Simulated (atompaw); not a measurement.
# A PAW (atompaw) potential for Cm, from input to tests

Task: generate the file, and judge it by its logarithmic derivatives, its ghosts and its cutoff.

Method: atompaw 4.2.0.5, PBE, scalar-relativistic.

1 further run of the same task is left out (it didn't finish).

**1. The atom and the settings**

Typed settings, in words:

* element: curium (Cm, Z = 96)
* type: PAW
* frozen core: [Xe] 4f14 5d10
* valence charge: 18
* reference configuration: 5f7 6s2 6p6 6d1 7s2 7p0
* partial waves: 6s (bound): rc 1.88 bohr; 7s (bound): rc 3.00 bohr; 6p (bound): rc 2.90 bohr; 7p (bound, empty): rc 2.80 bohr; 6d (bound): rc 3.00 bohr; 6d channel at 0.65 Ry: rc 3.00 bohr; 5f (bound): rc 0.90 bohr; 5f channel at 0.15 Ry: rc 0.90 bohr
* local potential: troulliermartins scheme with l = 4 at 0 Ry, radius 2.80 bohr
* core correction: smooth core density matched at 2.65 bohr
* augmentation charge: gaussian compensation charge, radius 3.00 bohr; PAW radius 3.00 bohr; waves and projectors: custom rrkj gramschmidtortho

The outer shells as boxes (Hund's rule for the drawing; the calculation is spin-unpolarised):

```
[Xe] core
4f [↑↓][↑↓][↑↓][↑↓][↑↓][↑↓][↑↓]
5d [↑↓][↑↓][↑↓][↑↓][↑↓]
5f [↑ ][↑ ][↑ ][↑ ][↑ ][↑ ][↑ ]
6s [↑↓]
6p [↑↓][↑↓][↑↓]
6d [↑ ][  ][  ][  ][  ]
7s [↑↓]
7p [  ][  ][  ]
```

An earlier all-electron run gives the scale for the radii.

All-electron outer shells of the reference configuration (PBE, scalar-relativistic, ld1.x):

| shell | level (eV) | outermost node (bohr) | outermost maximum (bohr) |
| --- | --- | --- | --- |
| 5p | -247.49 | 0.38 | 0.65 |
| 5d | -121.04 | 0.40 | 0.73 |
| 6s | -56.05 | 0.72 | 1.23 |
| 6p | -25.95 | 0.82 | 1.49 |
| 5f | -6.80 | 0.40 | 0.91 |
| 7s | -4.53 | 1.60 | 3.23 |
| 6d | -2.01 | 0.98 | 2.25 |
| 7p | -1.11 | 2.06 | 4.82 |

**2. Generating the potential**

Cm.input

```
Cm 96
GGA-PBE scalarrelativistic loggrid 2001 logderivrange -6 5 276
7 7 6 5 0 0
7 1 0
6 2 1
5 3 7
0 0 0
c
c
c
c
c
v
v
c
c
c
c
v
v
c
c
c
v
c
v
3
3.00 3.00 2.80 2.65
n
n
y
0.65
n
y
0.15
n
custom rrkj gramschmidtortho gaussian
4 0 troulliermartins
1.88
3.00
2.90
2.80
3.00
3.00
0.90
0.90
PWSCFOUT
UPFDX 0.0125d0 UPFXMIN -7.d0 UPFZMESH 96.d0
END
```

Command:

```bash
$ atompaw < Cm.input > Cm.log
```

The output, the file Cm (summary file):

```text
 Completed calculations for Cm (AE)

 Exchange-correlation type: GGA, Perdew-Burke-Ernzerhof

 Radial integration grid is logarithmic 
 r0 =   7.2470609E-05 h =   6.9571785E-03   n =      2001 rmax =   8.0000000E+01

 Scalar relativistic calculation

 AEatom converged in  40 iterations
   nz     =  96.00
   delta  =       1.883321763943E-15

 All Electron Orbital energies:         
  n  l      occupancy      energy
  1  0      2.0000000E+00 -9.4802905E+03
  2  0      2.0000000E+00 -1.8021927E+03
  3  0      2.0000000E+00 -4.6143840E+02
  4  0      2.0000000E+00 -1.2071023E+02
  5  0      2.0000000E+00 -2.7512302E+01
  6  0      2.0000000E+00 -4.1197810E+00
  7  0      2.0000000E+00 -3.3271247E-01
  2  1      6.0000000E+00 -1.4717733E+03
  3  1      6.0000000E+00 -3.7073487E+02
  4  1      6.0000000E+00 -9.1163592E+01
  5  1      6.0000000E+00 -1.8190358E+01
  6  1      6.0000000E+00 -1.9072927E+00
  7  1      0.0000000E+00 -8.1756462E-02
  3  2      1.0000000E+01 -2.9766540E+02
  4  2      1.0000000E+01 -6.3372872E+01
  5  2      1.0000000E+01 -8.8965289E+00
  6  2      1.0000000E+00 -1.4749903E-01
  4  3      1.4000000E+01 -3.4567347E+01
  5  3      7.0000000E+00 -4.9976297E-01

 Total energy
   Total                    :   -62451.32675695233775

 ---
 Completed calculations for Cm (SC)

 Exchange-correlation type: GGA, Perdew-Burke-Ernzerhof

 Radial integration grid is logarithmic 
 r0 =   7.2470609E-05 h =   6.9571785E-03   n =      2001 rmax =   8.0000000E+01

 Scalar relativistic calculation

 SCatom converged in   4 iterations
   nz     =  96.00
   delta  =       7.713101389596E-16

 Valence Electron Orbital energies:         
  n  l      occupancy      energy
   6  0      2.0000000E+00 -4.1197810E+00
   7  0      2.0000000E+00 -3.3271247E-01
   6  1      6.0000000E+00 -1.9072927E+00
   7  1      0.0000000E+00 -8.1756462E-02
   6  2      1.0000000E+00 -1.4749903E-01
   5  3      7.0000000E+00 -4.9976296E-01

 Total energy
   Total                    :   -62451.32675689079042
   Valence                  :    -1181.12206683076374

 PAW parameters: 
       lmax =            3
         rc =    3.0197452301138257     
        irc =         1530
   rc_shape =    3.0197452301138257     
    rc_vloc =    2.8167928564597280     
    rc_core =    2.6642965184916534     
   Vloc: Norm-conserving Troullier-Martins with l= 4;e=   0.0000E+00
   Projector type: RRKJ pseudization + Gram-Schmidt ortho.
   Gaussian compensation charge shape with gausstol =   1.0000E-04

 Number of basis functions     8
 No.   n  nodes  l      Energy         Cp coeff         Occ
  1    6    5    0   -0.4119781E+01  0.1000000E+01  0.2000000E+01
  2    7    6    0   -0.3327125E+00  0.5865460E+00  0.2000000E+01
  3    6    4    1   -0.1907293E+01  0.1000000E+01  0.6000000E+01
  4    7    5    1   -0.8175646E-01 -0.9158805E+00  0.0000000E+00
  5    6    3    2   -0.1474990E+00  0.1000000E+01  0.1000000E+01
  6  999    4    2    0.6500000E+00 -0.9883183E-02  0.0000000E+00
  7    5    1    3   -0.4997630E+00  0.1000000E+01  0.7000000E+01
  8  999    2    3    0.1500000E+00 -0.7749276E-03  0.0000000E+00

 Eigenvalues of overlap operator (in the basis of projectors):
    1        1.89190687E-02
    2        1.62947971E-01
    3        1.90536212E-01
    4        1.19516739E+00
    5        4.13757671E+00
    6        1.04632339E+01
    7        1.15224140E+01
    8        1.51632195E+01

 Orbital leakage outside PAW augmentation regions
   orb  is_core?  %out_of_sphere
   1 0    T           0.00
   2 0    T           0.00
   3 0    T          -0.00
   4 0    T           0.00
   5 0    T           0.00
   6 0    F           0.20
   7 0    F          71.25
   2 1    T           0.00
   3 1    T           0.00
   4 1    T           0.00
   5 1    T           0.00
   6 1    F           2.52
   7 1    F          94.70
   3 2    T          -0.00
   4 2    T           0.00
   5 2    T           0.00
   6 2    F          46.09
   4 3    T           0.00
   5 3    F           1.50

 Summary of PAW energies
   Total valence energy     :  -1181.12432908648202
   Smooth energy            :    111.29852776157986
   One center               :  -1292.42285684806188
   Smooth kinetic           :    124.73032795972060
   Vloc energy              :     -5.12297661053666
   Smooth exch-corr         :    -21.66313476661643
   One-center xc            :   -998.32259713273595
```

Run time: 10 s. Hardware: 1 thread, shared host.

Partial waves on a coarse radial grid (AE all-electron, PS pseudo):

```
r (bohr)    7p AE    7p PS
   0.115  -0.0502   0.0119
   0.231   0.0715   0.0469
   0.346   0.0167   0.1006
   0.462  -0.0826   0.1683
   0.577  -0.1083   0.2420
   0.692  -0.0670   0.3147
   0.808   0.0045   0.3797
   0.923   0.0753   0.4298
   1.038   0.1310   0.4608
   1.154   0.1667   0.4704
   1.269   0.1822   0.4578
   1.385   0.1807   0.4246
   1.500   0.1657   0.3748
   1.615   0.1409   0.3126
   1.731   0.1088   0.2424
   1.846   0.0726   0.1704
   1.962   0.0337   0.0997
   2.077  -0.0060   0.0347
   2.192  -0.0455  -0.0234
   2.308  -0.0844  -0.0744
   2.423  -0.1216  -0.1181
   2.538  -0.1570  -0.1563
   2.654  -0.1906  -0.1906
   2.769  -0.2218  -0.2218
   2.885  -0.2509  -0.2509
   3.000  -0.2776  -0.2776
```

**3. Scattering by logarithmic derivatives**

Taken from the files of the generation run. The phase is arctan(r·u′/u) with u = r·R, unwrapped, with energies in Ry. A pole is an energy at which the radial function vanishes at the test radius. The pseudo phase is shifted by a multiple of π to meet the all-electron one at the reference energy. Levels narrower than the energy grid can be missing from the poles. The last column is the largest difference on the grid between −1 and +1 Ry.

| channel | radius (bohr) | reference (Ry) | poles AE | poles PS | window around the reference with phases within 0.05 rad (Ry) | largest difference near zero (rad) |
| --- | --- | --- | --- | --- | --- | --- |
| s | 3.02 | -0.33 | -4.09, 2.01 | -4.09, 1.71, 4.92 | below 2.0 | 0.017 |
| p | 3.02 | -0.08 | -1.75, 3.82 | -1.75, 4.23 | the whole range | 0.025 |
| d | 3.02 | -0.15 | 0.74 | 0.74, 2.96 | below 2.6 | 0.000 |
| f | 3.02 | -0.50 | -0.44, 3.70 | -0.44, 3.75 | the whole range | 0.001 |

Phases (rad) along the scan:

```
E (Ry)    p AE    p PS    f AE    f PS
 -6.00   1.426   1.426   1.441   1.441
 -5.52   1.418   1.419   1.436   1.436
 -5.04   1.409   1.410   1.430   1.430
 -4.56   1.398   1.399   1.424   1.424
 -4.08   1.384   1.385   1.416   1.416
 -3.60   1.365   1.366   1.408   1.408
 -3.12   1.336   1.337   1.397   1.397
 -2.64   1.276   1.277   1.384   1.384
 -2.16   0.913   0.914   1.367   1.368
 -1.68  -1.618  -1.618   1.345   1.345
 -1.20  -1.757  -1.756   1.307   1.307
 -0.72  -1.834  -1.834   1.179   1.179
 -0.24  -1.930  -1.930  -1.781  -1.781
  0.24  -2.104  -2.104  -1.904  -1.904
  0.72  -2.574  -2.565  -2.050  -2.050
  1.20  -3.690  -3.656  -2.411  -2.410
  1.68  -4.289  -4.265  -3.504  -3.497
  2.16  -4.494  -4.475  -4.282  -4.277
  2.64  -4.593  -4.574  -4.522  -4.519
  3.12  -4.653  -4.633  -4.632  -4.628
  3.60  -4.696  -4.673  -4.700  -4.696
  4.08  -4.731  -4.704  -4.754  -4.747
  4.56  -4.763  -4.729  -4.805  -4.795
```

**4. Plane-wave convergence, by spherical Bessel functions**

A separate test, outside the generator: the pseudo-atom's Hamiltonian at the reference potential is diagonalised in spherical Bessel functions j_l(qr) that vanish at 20 bohr, with q² up to the cutoff.

All-electron valence levels (Ry): 6s -4.1198, 7s -0.3327, 6p -1.9073, 7p -0.0818, 6d -0.1475, 5f -0.4998. The lowest levels of each channel (Ry) by cutoff; the last column sums, over occupied levels, occupation times the distance from the level at 400 Ry. A positive value at high cutoff is not a bound level.

```
cutoff (Ry)     s #1     s #2     p #1     p #2     d #1     f #1  Σ f·Δε (mRy)
          8  -4.0300  -0.3327  -1.9042  -0.0635  -0.1434   0.0956        4370.8
         25  -4.1196  -0.3327  -1.9073  -0.0816  -0.1475   0.0955        4168.2
         50  -4.1198  -0.3327  -1.9073  -0.0817  -0.1475   0.0954        4166.6
        100  -4.1198  -0.3327  -1.9073  -0.0817  -0.1475  -0.3836         813.7
        180  -4.1198  -0.3327  -1.9073  -0.0817  -0.1475  -0.4988           7.0
        300  -4.1198  -0.3327  -1.9073  -0.0817  -0.1475  -0.4997           0.6
        400  -4.1198  -0.3327  -1.9073  -0.0817  -0.1475  -0.4998           0.0
```

The sum stays within 10 mRy from 180 Ry and within 1 mRy from 300 Ry. The sum leaves out empty levels, which can need more. Ghost test: no level below the all-electron spectrum of its channel (s, p, d, f tested).

**5. Outcome**

```
                                                quantity                                              value
               cutoffs for 10 and 1 mRy, occupied levels                                  180 Ry and 300 Ry
                                            bound ghosts                                         none found
largest phase difference near zero energy, channels read                                          0.025 rad
         lowest eigenvalue of the overlap (Bessel basis)                                          0.056 (p)
        share of valence orbitals outside the PAW sphere  6s 0 %, 7s 71 %, 6p 3 %, 7p 95 %, 6d 46 %, 5f 2 %
                                                UPF file                                            written
```

**Reading.** By its cutoff, 180 Ry for the looser tolerance, it is very hard. The slowest occupied level is 5f: taken alone it needs 200 Ry to come within 1 mRy, against 18 Ry for 6s. No bound ghost shows below the valence levels. Near zero energy the phases of the channels with partial waves agree within 0.025 rad.
